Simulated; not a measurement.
# C2H7GeN, SMILES C=[CH][GeH2][NH2]: vertical energies of changing the electron count

Computed with the Python package of the program (0.2.0).

Typed at the interpreter:
```pycon
>>> import dft as az
>>> def energy_of(molecule, charge=0, unpaired=0):
...     calc = (
...         molecule.calculation()
...         .basis(gaussian="def2-SVPD")  # atom-centred Gaussian functions
...         .correlation("mp2")
...     )
...     if charge:
...         calc = calc.charge(charge)
...     if unpaired:
...         calc = calc.spin("collinear", total=unpaired)
...     report = calc.run(threads=1, pin="off").report
...     if report["published_state_doubts"]:
...         print("  doubts:", report["published_state_doubts"])
...     return report["free_energy_ev"]
...
>>> GEOMETRY = """
... C     1.88100   -0.48590    0.13650
... C     1.04290    0.51570    0.39960
... Ge   -0.68750    0.59380   -0.43590
... N    -1.66580   -0.92650    0.01880
... H     1.60310   -1.27620   -0.55380
... H     2.85470   -0.51960    0.61410
... H     1.33330    1.29910    1.09200
... H    -1.43970    1.85760    0.05320
... H    -0.51450    0.65520   -1.97480
... H    -1.79400   -0.90210    1.05500
... H    -2.61340   -0.81110   -0.40470
... """
>>> molecule = az.Crystal.molecule()
>>> for line in GEOMETRY.strip().splitlines():
...     symbol, *xyz = line.split()
...     molecule = molecule.atom(symbol, [float(v) for v in xyz])
...
>>> # total-energy differences at one geometry
>>> parent = energy_of(molecule, 0, 0)
>>> cation = energy_of(molecule, 1, 1)
>>> print(f"E(N)   = {parent:.5f} eV")
E(N)   = -60135.93500 eV
>>> print(f"E(N-1) = {cation:.5f} eV  (1 unpaired)")
E(N-1) = -60126.01804 eV  (1 unpaired)
>>> print(f"vertical ionisation energy {cation - parent:.3f} eV")
vertical ionisation energy 9.917 eV
```

At this unrelaxed geometry removing an electron costs 9.92 eV.

Caveats:
- Total energies depend on the basis set; only differences at equal settings carry meaning.
- The geometry is a force-field or estimated start, not a minimum of this method, and the basis set is short of its limit. All parts are taken at fixed geometry, without zero-point energy. At an unrelaxed start these energies can be a whole eV from those at the minimum, and a small affinity can change sign.
- Timing: 54 s on 1 thread of Arm Neoverse V1, on a shared host, peak memory 0.63 GiB.
